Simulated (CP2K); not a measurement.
# SiHBrF2 (SMILES F[SiH](F)Br), step by step


Program for the calculation: CP2K 2026.2.

4 further runs of the same task are left out: 1 that didn't finish, 3 set aside as unsound or not needed.

**1. The molecule**

The species is SiHBrF2 (5 atoms), meant as a singlet with charge 0. SMILES: `F[SiH](F)Br`. 

Bond lengths: F1–Si2 1.578 Å, Si2–F3 1.578 Å, Si2–Br4 2.183 Å, Si2–H5 1.466 Å. Angles: F1–Si2–F3 107.6°, F1–Si2–Br4 109.1°, F3–Si2–Br4 109.1°, F1–Si2–H5 109.7°, F3–Si2–H5 109.7°, Br4–Si2–H5 111.6°.

**2. Energy and gradient at GFN1-xTB (run 1)**

The input, qs.inp:

```
&FORCE_EVAL
 METHOD QUICKSTEP
 &DFT
  CHARGE 0
  MULTIPLICITY 1
  &QS
   METHOD XTB
   EPS_DEFAULT 1.0E-10
   &XTB
    GFN_TYPE 1
    CHECK_ATOMIC_CHARGES F
   &END XTB
  &END QS
  &POISSON
   PERIODIC NONE
   POISSON_SOLVER ANALYTIC
  &END POISSON
  &SCF
   SCF_GUESS ATOMIC
   EPS_SCF 1.0E-06
   MAX_SCF 100
   ADDED_MOS 2
   &DIAGONALIZATION
    ALGORITHM STANDARD
   &END DIAGONALIZATION
   &MIXING
    METHOD BROYDEN_MIXING
    ALPHA 0.4
    NBUFFER 8
   &END MIXING
   &SMEAR ON
    METHOD FERMI_DIRAC
    ELECTRONIC_TEMPERATURE [K] 300
   &END SMEAR
  &END SCF
  &PRINT
   &MOMENTS
    PERIODIC F
    REFERENCE COM
    MAX_MOMENT 1
   &END MOMENTS
   &MO ON
    ENERGIES T
    OCCUPATION_NUMBERS T
    NDIGITS 6
    &EACH
     QS_SCF 0
    &END EACH
    ADD_LAST NUMERIC
   &END MO
   &HIRSHFELD OFF
   &END HIRSHFELD
  &END PRINT
 &END DFT
 &SUBSYS
  &CELL
   ABC [angstrom] 10.9 10.3 10.8
   PERIODIC NONE
  &END CELL
  &COORD
   UNIT bohr
   F     -0.4249994    -0.7488871     2.8948715
   Si     0.2347040     0.0047357     0.0865495
   F      0.3972204     2.9795312    -0.0325033
   Br    -2.7907475    -1.2829237    -2.4035427
   H      2.6781199    -1.0916834    -0.6236096
  &END COORD
  &TOPOLOGY
   &CENTER_COORDINATES
   &END CENTER_COORDINATES
  &END TOPOLOGY
 &END SUBSYS
 &PRINT
  &FORCES ON
  &END FORCES
 &END PRINT
&END FORCE_EVAL

&GLOBAL
 PROJECT_NAME qs
 RUN_TYPE ENERGY_FORCE
 PRINT_LEVEL MEDIUM
&END GLOBAL
```

Run with:

```sh
OMP_NUM_THREADS=1 cp2k.psmp qs.inp > qs.out
```

Output:

```text
CP2K| version string:                                       CP2K version 2026.2
[...]
 GLOBAL| Method name                                                        CP2K
[...]
 GLOBAL| Run type                                                   ENERGY_FORCE
[...]
                             - Atoms:                                          5
[...]
                             - Spherical basis functions:                     28
[...]
 Number of electrons:                                                         26
[...]
     1 NoMix/Diag. 0.40E+00    0.0     0.79769937       -16.6674329778 -1.67E+01
[...]
    66 Broy./Diag. 0.40E+00    0.0     0.00000099       -16.7788097503 -7.25E-08
  *** SCF run converged in    66 steps ***
[...]
  Fermi energy:                                                -0.21691080951252
[...]
 TB_DIPOLE| Moment [Debye]          0.52391620      -1.03367768      -1.16913647
 TB_DIPOLE| Derivative [a.u.]       0.00000000       0.00000000       0.00000000
[...]
 ENERGY| Total FORCE_EVAL ( QS ) energy [hartree]            -16.778809754390487
 FORCES| Atomic forces [hartree/bohr]
 FORCES|   Atom     x               y               z               |f|
 FORCES|      1  1.70736822E-03 -2.76449153E-04  2.06515662E-03   2.69377101E-03
 FORCES|      2  2.47869213E-02 -5.29412727E-04  6.27702585E-03   2.55748470E-02
 FORCES|      3  2.11203678E-03  1.54560438E-03  6.32730465E-04   2.69257128E-03
 FORCES|      4 -1.85942075E-02 -7.55011131E-03 -1.48374164E-02   2.49579177E-02
 FORCES|      5 -1.00121188E-02  6.81036881E-03  5.86250348E-03   1.34533488E-02
 FORCES| Sum    -3.12250226E-17  2.51534904E-17 -1.26634814E-16
 FORCES| Total atomic force                                       1.32831006E-16
[...]
```

Run time: 1.1 s. Hardware: 1 thread of Intel Xeon 6975P-C (Granite Rapids), shared host; peak memory 0.19 GiB.

**3. Energy and forces at GFN1-xTB (run 2)**

The input, qs.inp:

```
&FORCE_EVAL
  METHOD QUICKSTEP
  &DFT
    CHARGE 0
    MULTIPLICITY 1
    &QS
      METHOD XTB
      EPS_DEFAULT 1.0E-10
      &XTB
        GFN_TYPE 1
        CHECK_ATOMIC_CHARGES F
      &END XTB
    &END QS
    &POISSON
      PERIODIC NONE
      POISSON_SOLVER ANALYTIC
    &END POISSON
    &SCF
      SCF_GUESS ATOMIC
      EPS_SCF 1.0E-06
      MAX_SCF 100
      ADDED_MOS 2
      &DIAGONALIZATION
        ALGORITHM STANDARD
      &END DIAGONALIZATION
      &MIXING
        METHOD BROYDEN_MIXING
        ALPHA 0.4
        NBUFFER 8
      &END MIXING
      &SMEAR ON
        METHOD FERMI_DIRAC
        ELECTRONIC_TEMPERATURE [K] 300
      &END SMEAR
    &END SCF
    &PRINT
      &MOMENTS
        PERIODIC F
        REFERENCE COM
        MAX_MOMENT 1
      &END MOMENTS
      &MO ON
        ENERGIES T
        OCCUPATION_NUMBERS T
        NDIGITS 6
        &EACH
          QS_SCF 0
        &END EACH
        ADD_LAST NUMERIC
      &END MO
      &HIRSHFELD OFF
      &END HIRSHFELD
    &END PRINT
  &END DFT
  &SUBSYS
    &CELL
      ABC [angstrom] 10.9 10.6 10.8
      PERIODIC NONE
    &END CELL
    &COORD
      UNIT bohr
      F     -0.4656323    -1.4926814     2.9246384
      Si     0.1940711    -0.7390587     0.1163164
      F      0.3972204     2.9795312    -0.0325033
      Br    -2.8313804    -2.0267180    -2.3737757
      H      2.6374870    -1.8354778    -0.5938427
    &END COORD
    &TOPOLOGY
      &CENTER_COORDINATES
      &END CENTER_COORDINATES
    &END TOPOLOGY
  &END SUBSYS
  &PRINT
    &FORCES ON
    &END FORCES
  &END PRINT
&END FORCE_EVAL
&GLOBAL
  PROJECT qs
  RUN_TYPE ENERGY_FORCE
  PRINT_LEVEL MEDIUM
&END GLOBAL
```

Run with:

```sh
OMP_NUM_THREADS=1 cp2k.psmp -i qs.inp -o qs.out
```

Output:

```text
CP2K| version string:                                       CP2K version 2026.2
[...]
 GLOBAL| Method name                                                        CP2K
[...]
 GLOBAL| Run type                                                   ENERGY_FORCE
[...]
                             - Atoms:                                          5
[...]
                             - Spherical basis functions:                     28
[...]
 Number of electrons:                                                         26
[...]
     1 NoMix/Diag. 0.40E+00    0.0     1.22637096       -16.5753744853 -1.66E+01
[...]
    67 Broy./Diag. 0.40E+00    0.0     0.00000049       -16.7372184016 -1.38E-07
  *** SCF run converged in    67 steps ***
[...]
  Fermi energy:                                                -0.26842381568727
[...]
 TB_DIPOLE| Moment [Debye]          0.39233122      -2.76281372      -1.17678698
 TB_DIPOLE| Derivative [a.u.]       0.00000000       0.00000000       0.00000000
[...]
 ENERGY| Total FORCE_EVAL ( QS ) energy [hartree]            -16.737218485042376
 FORCES| Atomic forces [hartree/bohr]
 FORCES|   Atom     x               y               z               |f|
 FORCES|      1  3.10141995E-03  4.81999190E-03 -2.75573610E-03   6.35965479E-03
 FORCES|      2  2.53532126E-02  6.77080397E-02  6.11125241E-03   7.25569531E-02
 FORCES|      3 -2.97731736E-03 -8.12882727E-02  3.40275334E-03   8.14139203E-02
 FORCES|      4 -1.58135251E-02 -2.89599441E-03 -1.26894360E-02   2.04811168E-02
 FORCES|      5 -9.66379011E-03  1.16562354E-02  5.93116632E-03   1.62614697E-02
 FORCES| Sum    -2.77555756E-17  1.73472348E-17  9.36750677E-17
 FORCES| Total atomic force                                       9.92286090E-17
[...]
```

Wall time 1.1 s (1 thread of Intel Xeon 6975P-C (Granite Rapids), shared host); peak memory 0.19 GiB.

**4. Energy and forces at GFN1-xTB (run 3)**

The input, calc.inp:

```
&GLOBAL
    PROJECT calc
    RUN_TYPE ENERGY_FORCE
    PRINT_LEVEL MEDIUM
&END GLOBAL
&FORCE_EVAL
    METHOD QS
    &DFT
        &QS
            METHOD XTB
            EPS_DEFAULT 1.0E-10
            &XTB
                GFN_TYPE 1
                CHECK_ATOMIC_CHARGES F
            &END XTB
        &END QS
        &POISSON
            PERIODIC NONE
            POISSON_SOLVER ANALYTIC
        &END POISSON
        &SCF
            SCF_GUESS ATOMIC
            EPS_SCF 1.0E-06
            MAX_SCF 100
            ADDED_MOS 2
            &DIAGONALIZATION
                ALGORITHM STANDARD
            &END DIAGONALIZATION
            &MIXING
                METHOD BROYDEN_MIXING
                ALPHA 0.4
                NBUFFER 8
            &END MIXING
            &SMEAR ON
                METHOD FERMI_DIRAC
                ELECTRONIC_TEMPERATURE [K] 300
            &END SMEAR
        &END SCF
        &PRINT
            &MOMENTS
                PERIODIC F
                REFERENCE COM
                MAX_MOMENT 1
            &END MOMENTS
            &MO ON
                ENERGIES T
                OCCUPATION_NUMBERS T
                NDIGITS 6
                &EACH
                    QS_SCF 0
                &END EACH
                ADD_LAST NUMERIC
            &END MO
            &HIRSHFELD OFF
            &END HIRSHFELD
        &END PRINT
    &END DFT
    &SUBSYS
        &CELL
            ABC 10.9 11 10.8
            PERIODIC NONE
        &END CELL
        &COORD
            UNIT bohr
            F     -0.5062576    -2.2362868     2.9543978
            Si     0.1534458    -1.4826640     0.1460758
            F      0.3972204     2.9795312    -0.0325033
            Br    -2.8720058    -2.7703234    -2.3440163
            H      2.5968616    -2.5790831    -0.5640832
        &END COORD
        &TOPOLOGY
            &CENTER_COORDINATES
            &END CENTER_COORDINATES
        &END TOPOLOGY
    &END SUBSYS
    &PRINT
        &FORCES ON
        &END FORCES
    &END PRINT
&END FORCE_EVAL
```

Run with:

```sh
OMP_NUM_THREADS=1 cp2k.psmp -i calc.inp > calc.out 2>&1
```

Output:

```text
CP2K| version string:                                       CP2K version 2026.2
[...]
 GLOBAL| Method name                                                        CP2K
[...]
 GLOBAL| Run type                                                   ENERGY_FORCE
[...]
                             - Atoms:                                          5
[...]
                             - Spherical basis functions:                     28
[...]
 Number of electrons:                                                         26
[...]
     1 NoMix/Diag. 0.40E+00    0.0     1.87404864       -16.4737986846 -1.65E+01
[...]
 *** WARNING in qs_mo_occupation.F:754 :: Fermi-Dirac smearing includes ***
 *** the last MO => Add more MOs for proper smearing.                   ***
[...]
 *** WARNING in qs_mo_occupation.F:754 :: Fermi-Dirac smearing includes ***
 *** the last MO => Add more MOs for proper smearing.                   ***
[...]
 *** WARNING in qs_mo_occupation.F:754 :: Fermi-Dirac smearing includes ***
 *** the last MO => Add more MOs for proper smearing.                   ***
[...]
 *** WARNING in qs_mo_occupation.F:754 :: Fermi-Dirac smearing includes ***
 *** the last MO => Add more MOs for proper smearing.                   ***
[...]
 *** WARNING in qs_mo_occupation.F:754 :: Fermi-Dirac smearing includes ***
 *** the last MO => Add more MOs for proper smearing.                   ***
[...]
 *** WARNING in qs_mo_occupation.F:754 :: Fermi-Dirac smearing includes ***
 *** the last MO => Add more MOs for proper smearing.                   ***
[...]
    98 Broy./Diag. 0.40E+00    0.0     0.00000061       -16.6749321715 -3.04E-06
  *** SCF run converged in    98 steps ***
[...]
  Fermi energy:                                                -0.33444889640094
[...]
 TB_DIPOLE| Moment [Debye]          0.26178160      -4.52880541      -1.17835174
 TB_DIPOLE| Derivative [a.u.]       0.00000000       0.00000000       0.00000000
[...]
 ENERGY| Total FORCE_EVAL ( QS ) energy [hartree]            -16.674932304935247
 FORCES| Atomic forces [hartree/bohr]
 FORCES|   Atom     x               y               z               |f|
 FORCES|      1  3.77057535E-03  6.31285537E-03 -4.54858012E-03   8.64632653E-03
 FORCES|      2  2.26002051E-02  6.19999179E-02  8.45863935E-03   6.65305018E-02
 FORCES|      3 -3.37774483E-03 -8.02234634E-02  2.71721677E-03   8.03405035E-02
 FORCES|      4 -1.49562369E-02 -8.73099115E-04 -1.21912019E-02   1.93151942E-02
 FORCES|      5 -8.03679874E-03  1.27837892E-02  5.56392589E-03   1.60926279E-02
 FORCES| Sum    -1.05818132E-16 -1.38777878E-17  8.67361738E-19
 FORCES| Total atomic force                                       1.06727796E-16
[...]
```

Run time: 1.2 s. Hardware: 1 thread of Intel Xeon 6975P-C (Granite Rapids), shared host; peak memory 0.19 GiB.

(Continued in part 2 of 2.)
